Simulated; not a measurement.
# Si31P: the cost of one run

Method: DFT PBE, scalar-relativistic, plane waves, PAW.

17 further runs of the same task are left out: 1 that didn't finish, 16 set aside as unsound or not needed.

## Step 1: The structure to begin with

It takes space group Fd-3m (No. 227, cubic). Conventional cell: a = 5.470 Å, b = 5.470 Å, c = 5.470 Å, α = 90.00°, β = 90.00°, γ = 90.00°. Around Si (site symmetry -43m) lie 4 Si at 2.37 Å.

Coordinates:

```xyz
2
Lattice="0.0000 2.7350 2.7350 2.7350 0.0000 2.7350 2.7350 2.7350 0.0000" Properties=species:S:1:pos:R:3 pbc="T T T"
Si    4.1026    4.1026    4.1026
Si    2.7350    2.7350    2.7350
```

It goes back to an entry of the Materials Project.

It is the result of an earlier relaxation at this level (volume 20.46 Å³/atom; gap on the mesh: 0.65 eV).

The host's static dielectric tensor, from an earlier linear-response run, has a mean of 12.98.

The perfect supercell (rows -1 -1 3; 3 -1 -1; -1 3 -1 in vectors of this cell) comes from an earlier run at this level (32 atoms, E(σ→0) -20345.8527 eV, gap 1.39 eV on its own mesh).

## Step 2: Making the defect

The atom at (0.500, 0.750, 0.000) of the supercell is replaced. A small random displacement (spread 0.06 Å) lets the symmetry of the site break.

## Step 3: Relaxing the defect, charge 0

input.yaml

```yaml
crystal:
  lattice:
    - [5.4700937543, 5.4700937543, -5.4700937543]
    - [-5.4700937543, 5.4700937543, 5.4700937543]
    - [5.4700937543, -5.4700937543, 5.4700937543]
  atoms:
    - { symbol: P, position: [0.5068602544, 0.7459176769, 0.9966223639], spin: 0.2 }
    - { symbol: Si, position: [0.25, 0.75, 0.25] }
    - { symbol: Si, position: [0.0, 0.75, 0.5] }
    - { symbol: Si, position: [0.5, 1.0, 0.75] }
    - { symbol: Si, position: [0.75, 0.75, 0.75] }
    - { symbol: Si, position: [0.25, 1.0, 1.0] }
    - { symbol: Si, position: [0.0, 0.0, 0.25] }
    - { symbol: Si, position: [0.5, 0.25, 0.5] }
    - { symbol: Si, position: [0.75, 0.0, 0.5] }
    - { symbol: Si, position: [0.25, 0.25, 0.75] }
    - { symbol: Si, position: [0.0, 0.25, 0.0] }
    - { symbol: Si, position: [0.5, 0.5, 0.25] }
    - { symbol: Si, position: [0.75, 0.25, 0.25] }
    - { symbol: Si, position: [0.25, 0.5, 0.5] }
    - { symbol: Si, position: [0.0, 0.5, 0.75] }
    - { symbol: Si, position: [0.75, 0.5, 0.0] }
    - { symbol: Si, position: [0.2580257221, 0.4957735379, 0.7569371184], spin: 0.2 }
    - { symbol: Si, position: [0.0, 0.5, 0.0] }
    - { symbol: Si, position: [0.75, 0.5, 0.25] }
    - { symbol: Si, position: [0.25, 0.75, 0.5] }
    - { symbol: Si, position: [0.5, 0.5, 0.5] }
    - { symbol: Si, position: [0.0, 0.75, 0.75] }
    - { symbol: Si, position: [0.7354027921, 0.7482015884, -0.0163047475], spin: 0.2 }
    - { symbol: Si, position: [0.25, 0.0, 0.25] }
    - { symbol: Si, position: [0.4892953792, 0.7425304397, 0.2415467456], spin: 0.2 }
    - { symbol: Si, position: [0.0, 0.0, 0.5] }
    - { symbol: Si, position: [0.75, 0.0, 0.75] }
    - { symbol: Si, position: [0.25, 0.25, 0.0] }
    - { symbol: Si, position: [0.4987867117, 0.0040389804, -0.0006338757], spin: 0.2 }
    - { symbol: Si, position: [0.0, 0.25, 0.25] }
    - { symbol: Si, position: [0.75, 0.25, 0.5] }
    - { symbol: Si, position: [0.5, 0.25, 0.75] }
  host:
    lattice:
      - [0.0, 2.7350468771, 2.7350468771]
      - [2.7350468771, 0.0, 2.7350468771]
      - [2.7350468771, 2.7350468771, 0.0]
    atoms:
      - { symbol: Si, position: [0.75, 0.75, 0.75] }
      - { symbol: Si, position: [0.5, 0.5, 0.5] }
basis:
  ecutwfc: 420
  xc_grid: 2
kpoints:
  mp_grid: { grid: [2, 2, 2], shift: [0.5, 0.5, 0.5] }
hamiltonian:
  xc: pbe
scf:
  occupations: { method: gaussian, width: 0.01 }
output:
  forces: true
  stress: false
  eigenvalues: true
  populations: true
  charged_corrections:
    defect_position: [0.5, 0.75, 1.0]
    epsilon: [[12.9823, 0.0, 0.0], [0.0, 12.9823, 0.0], [0.0, 0.0, 12.9823]]
magnetization:
  spin_polarized: true
relax:
  adjacent_minimum: "off"
  f_tol: 0.025
  max_steps: 45
```

On the command line:

```sh
$ dft run input.yaml --threads 4 --pin off --max-ram 8192MiB --backend cpu --events-out ev --progress --plain --runs-dir out
```

What time and memory should one allow on 4 threads of Intel Xeon at 2.10GHz (Emerald Rapids), shared host?

About 2.8 min, with a peak of 1.6 GiB.
